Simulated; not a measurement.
# CH₆AlB with the probe K+: a probe moved round a molecule, part 2 of 2

A grid of calculations on CH₆AlB (SMILES C[BH][AlH2]) with the probe K+, to see where the energy is lowest and how it rises around there.

RKS SPW92 (LDA)/def2-TZVP. The steps go on from the part before.

**3. The part K+ alone, at the geometry typed**

input.yaml

```yaml
crystal:
  periodic: [false, false, false]
  atoms:
    - { symbol: K, position_ang: [0.0, 0.0, 0.0] }
total_charge: 1
basis:
  gaussian: { orbitals: def2-TZVP }
hamiltonian:
  xc: lda
```

Run with:

```sh
> dft run input.yaml --threads 1 --pin off --max-ram 2560MiB --backend cpu --events-out ev --progress --plain --runs-dir out
```

What it wrote:

```text
Warning: RAYON_NUM_THREADS=1 ignored (pool sized by the plan → 1); use --threads N
Engine: dft, x86_64-unknown-linux-gnu
Functional definition: SPW92
  exchange = slater_x
  correlation = pw_c
263 factors; their error is unknown
mean field evaluation 1: about -16272.5800 eV, gradient 9.4e-1 eV
mean field evaluation 2: about -16272.5810 eV, gradient 5.7e-1 eV
mean field evaluation 4: about -16272.5726 eV, gradient 5.4e-2 eV
mean field evaluation 8: about -16272.5726 eV, gradient 6.5e-6 eV
mean field -16272.57259755 eV, -598.0060130140 hartree, gradient 6.5e-6 eV, S^2 0.000000; 0 other end points of the search recorded, 0 dependent functions left out
reference -16272.57263019 eV, -598.0060142135 hartree; 9, 9 occupied and 24, 24 virtual orbitals, 263 factors
Total energy: -16272.57263019 eV, -598.0060142135 hartree
```

Run time: 0.31 s. Hardware: 1 thread of AMD EPYC 7R43 (Zen 3), shared host; peak memory 0.091 GiB.

**4. Plan of the scan**


First coordinate, x of the probe's K atom: 13 values from −5.88 Å. Second coordinate, z of the probe's K atom: 11 values from −4.90 Å.

Nothing else is relaxed (molecule and probe rigid). Energies count from molecule and probe far apart, each relaxed in its own basis (no counterpoise correction). Points are written as (first, second).

The probe K+ moves over a plane: the plane through the molecule's long axis and the normal of its main plane. The molecule is turned into the frame of its main axes, as the inputs below show.

Of the runs on the grid, 1 are shown in the steps below; the others differ only in the two coordinates.

**5. The run at (−4.90 Å, −1.96 Å)**

input.yaml

```yaml
crystal:
  periodic: [false, false, false]
  atoms:
    - { symbol: C, position_ang: [1.530315, -0.305965, 0.0] }
    - { symbol: B, position_ang: [0.223887, 0.50804, 0.0] }
    - { symbol: Al, position_ang: [-1.754202, -0.202074, 0.0] }
    - { symbol: H, position_ang: [1.761017, -0.311422, 1.09396] }
    - { symbol: H, position_ang: [2.400129, 0.1954, -0.456345] }
    - { symbol: H, position_ang: [1.490765, -1.361388, -0.30661] }
    - { symbol: H, position_ang: [0.365989, 1.714243, 0.086981] }
    - { symbol: H, position_ang: [-2.526529, -0.587507, 1.354409] }
    - { symbol: H, position_ang: [-2.597045, -0.328078, -1.36121] }
    - { symbol: K, position_ang: [-4.9, 0.0, -1.96] }
total_charge: 1
basis:
  gaussian: { orbitals: def2-TZVP }
hamiltonian:
  xc: lda
output:
  forces: true
```

Run with:

```sh
> dft run input.yaml --threads 1 --pin off --max-ram 2560MiB --backend cpu --events-out ev --progress --plain --runs-dir out
```

What it wrote:

```text
Warning: RAYON_NUM_THREADS=1 ignored (pool sized by the plan → 1); use --threads N
[... 4 set-up lines as earlier in the session ...]
1197 factors; their error is unknown
mean field evaluation 1: about -24612.9251 eV, gradient 8.8e1 eV
mean field evaluation 2: about -24472.5539 eV, gradient 1.5e2 eV
mean field evaluation 4: about -24629.5869 eV, gradient 2.9e1 eV
mean field evaluation 8: about -24632.4976 eV, gradient 2.2e-1 eV
mean field evaluation 16: about -24632.4674 eV, gradient 3.4e-3 eV
mean field -24632.46743190 eV, -905.2264816363 hartree, gradient 1.7e-5 eV, S^2 0.000000; 0 other end points of the search recorded, 0 dependent functions left out
the calculation of the forces begins
reference -24632.46749220 eV, -905.2264838522 hartree; 24, 24 occupied and 144, 144 virtual orbitals, 1197 factors
Total energy: -24632.46749220 eV, -905.2264838522 hartree
Atom 0 at     1.530315    -0.305965     0.000000 Å, force    -0.301401    -0.054572    -0.048577 eV/Å
Atom 1 at     0.223887     0.508040     0.000000 Å, force     0.357922     0.036405    -0.209485 eV/Å
Atom 2 at    -1.754202    -0.202074     0.000000 Å, force     0.658270    -0.037807     0.562852 eV/Å
Atom 3 at     1.761017    -0.311422     1.093960 Å, force     0.037881     0.009875     0.041280 eV/Å
Atom 4 at     2.400129     0.195400    -0.456345 Å, force    -0.041910     0.048282     0.035425 eV/Å
Atom 5 at     1.490765    -1.361388    -0.306610 Å, force     0.019647     0.012116     0.021490 eV/Å
Atom 6 at     0.365989     1.714243     0.086981 Å, force    -0.120250    -0.051840     0.033663 eV/Å
Atom 7 at    -2.526529    -0.587507     1.354409 Å, force    -0.229385     0.017587    -0.206880 eV/Å
Atom 8 at    -2.597045    -0.328078    -1.361210 Å, force    -0.267592     0.056279    -0.183478 eV/Å
Atom 9 at    -4.900000     0.000000    -1.960000 Å, force    -0.113182    -0.036324    -0.046289 eV/Å
Dipole moment:    -1.871879     0.022586    -0.890981 e Å
```

It took 3.4 s on 1 thread of AMD EPYC 7R43 (Zen 3), shared host; peak memory 0.2 GiB.

On the map this point reads −55.5 kJ/mol.

**6. Energy over the grid**

97 points were computed, and 46 have no value (skipped by design, atoms too close, or no result). Energies in kJ/mol, from molecule and probe far apart, each relaxed in its own basis (no counterpoise correction):

```csv
"z of the probe's K atom (Å) ↓, x of the probe's K atom (Å) →",−5.88,−4.90,−3.92,−2.94,−1.96,−0.98,0.00,0.98,1.96,2.94,3.92,4.90,5.88
4.90,−12.8,−17.4,−22.4,−24.9,−22.2,−15.4,−7.7,−2.1,1.1,2.7,3.4,3.5,3.4
3.92,−19.1,−29.7,−42.2,−47.6,−44.0,−32.8,−18.3,−8.0,−2.9,−0.5,1.6,2.9,3.3
2.94,−27.0,−45.6,−46.0,–,–,−25.7,−26.5,9.5,33.3,2.0,−4.5,0.0,2.4
1.96,−34.1,−52.9,–,–,–,–,–,–,–,–,−8.8,−5.9,0.4
0.98,−38.1,−51.5,–,–,–,–,–,–,–,–,19.4,−12.4,−2.0
0.00,−39.9,−52.9,–,–,–,–,–,–,–,–,–,−13.5,−3.3
−0.98,−40.4,−51.0,–,–,–,–,–,–,–,–,–,−11.6,−2.7
−1.96,−37.5,−55.5,–,–,–,–,–,–,–,–,−4.4,−7.9,−0.8
−2.94,−30.1,−50.5,−43.1,–,–,−29.8,−37.2,−29.7,−22.1,−15.7,−8.9,−2.5,0.8
−3.92,−21.4,−33.3,−46.7,−51.5,−47.6,−36.5,−23.2,−14.6,−9.7,−5.6,−2.1,0.3,1.6
−4.90,−14.5,−19.7,−25.2,−27.9,−25.2,−18.5,−11.5,−6.5,−3.4,−1.3,0.2,1.2,1.8
```

The largest force on an atom (eV/Å) at each point:

```tsv
z of the probe's K atom (Å) ↓, x of the probe's K atom (Å) →	−5.88	−4.90	−3.92	−2.94	−1.96	−0.98	0.00	0.98	1.96	2.94	3.92	4.90	5.88
4.90	0.32	0.41	0.49	0.53	0.50	0.41	0.32	0.27	0.24	0.22	0.21	0.21	0.19
3.92	0.41	0.56	0.71	0.77	0.72	0.56	0.39	0.33	0.31	0.32	0.33	0.30	0.25
2.94	0.50	0.72	0.94	–	–	1.27	0.66	1.24	1.89	0.55	0.52	0.42	0.32
1.96	0.55	0.86	–	–	–	–	–	–	–	–	0.76	0.58	0.39
0.98	0.54	1.11	–	–	–	–	–	–	–	–	1.89	0.68	0.44
0.00	0.53	1.29	–	–	–	–	–	–	–	–	–	0.64	0.42
−0.98	0.56	1.12	–	–	–	–	–	–	–	–	–	0.48	0.34
−1.96	0.56	0.87	–	–	–	–	–	–	–	–	0.60	0.33	0.24
−2.94	0.51	0.73	0.95	–	–	1.25	0.65	0.48	0.45	0.39	0.31	0.24	0.19
−3.92	0.42	0.57	0.72	0.77	0.72	0.56	0.38	0.35	0.30	0.27	0.23	0.20	0.16
−4.90	0.33	0.41	0.50	0.54	0.51	0.41	0.32	0.26	0.23	0.21	0.19	0.16	0.14
```

The charge on the probe (e) at each point:

```
z of the probe's K atom (Å) ↓, x of the probe's K atom (Å) →  −5.88  −4.90  −3.92  −2.94  −1.96  −0.98   0.00   0.98   1.96   2.94   3.92   4.90   5.88
                                                        4.90  0.990  0.978  0.964  0.953  0.951  0.960  0.973  0.983  0.988  0.991  0.994  0.997  0.999
                                                        3.92  0.976  0.949  0.925  0.912  0.902  0.903  0.927  0.962  0.982  0.982  0.983  0.990  0.996
                                                        2.94  0.955  0.918  0.905      –      –  0.897  0.931  0.955  0.968  0.970  0.966  0.977  0.991
                                                        1.96  0.936  0.907      –      –      –      –      –      –      –      –  0.936  0.958  0.982
                                                        0.98  0.926  0.946      –      –      –      –      –      –      –      –  0.901  0.946  0.974
                                                        0.00  0.924  0.985      –      –      –      –      –      –      –      –      –  0.952  0.972
                                                       −0.98  0.923  0.937      –      –      –      –      –      –      –      –      –  0.969  0.977
                                                       −1.96  0.931  0.902      –      –      –      –      –      –      –      –  0.967  0.976  0.984
                                                       −2.94  0.952  0.917  0.902      –      –  0.903  0.924  0.944  0.945  0.956  0.972  0.982  0.992
                                                       −3.92  0.974  0.947  0.925  0.913  0.904  0.911  0.941  0.966  0.974  0.979  0.986  0.992  0.997
                                                       −4.90  0.989  0.977  0.962  0.952  0.951  0.962  0.978  0.989  0.993  0.994  0.996  0.998  0.999
```

**7. What came out**

The summary covers parts 1 to 2.

| quantity | value |
| --- | --- |
| lowest point | (−4.90 Å, −1.96 Å) [nearest 1 H at 2.40 Å], −55.5 kJ/mol |
| highest computed point (blank points may lie higher) | (1.96 Å, 2.94 Å), 88.8 kJ/mol above the lowest |
| largest force on an atom (eV/Å) | 0.14 at (5.88 Å, −4.90 Å) to 1.89 at (3.92 Å, 0.98 Å); 0.87 at the lowest point |
| charge on the probe (e) | 0.897 at (−0.98 Å, 2.94 Å) to 0.999 at (5.88 Å, −4.90 Å); 0.902 at the lowest point |
| time for the whole task | 7.4 min on 1 thread, shared host |

What this shows: The lowest computed point is at (−4.90 Å, −1.96 Å) [nearest 1 H at 2.40 Å], −55.5 kJ/mol from molecule and probe far apart, each relaxed in its own basis (no counterpoise correction). The grid is coarse, so the lowest point of the scanned range may lie between grid points; coordinates that were held can hide deeper minima. The highest computed point, (1.96 Å, 2.94 Å) [nearest 1 H at 1.88 Å], lies 88.8 kJ/mol above the lowest. Between some neighbouring points the energy changes steeply, from close contacts of the rigid frames or a change of state; the map doesn't tell which. No counterpoise correction was made, so wells between separate parts tend to come out somewhat too deep.
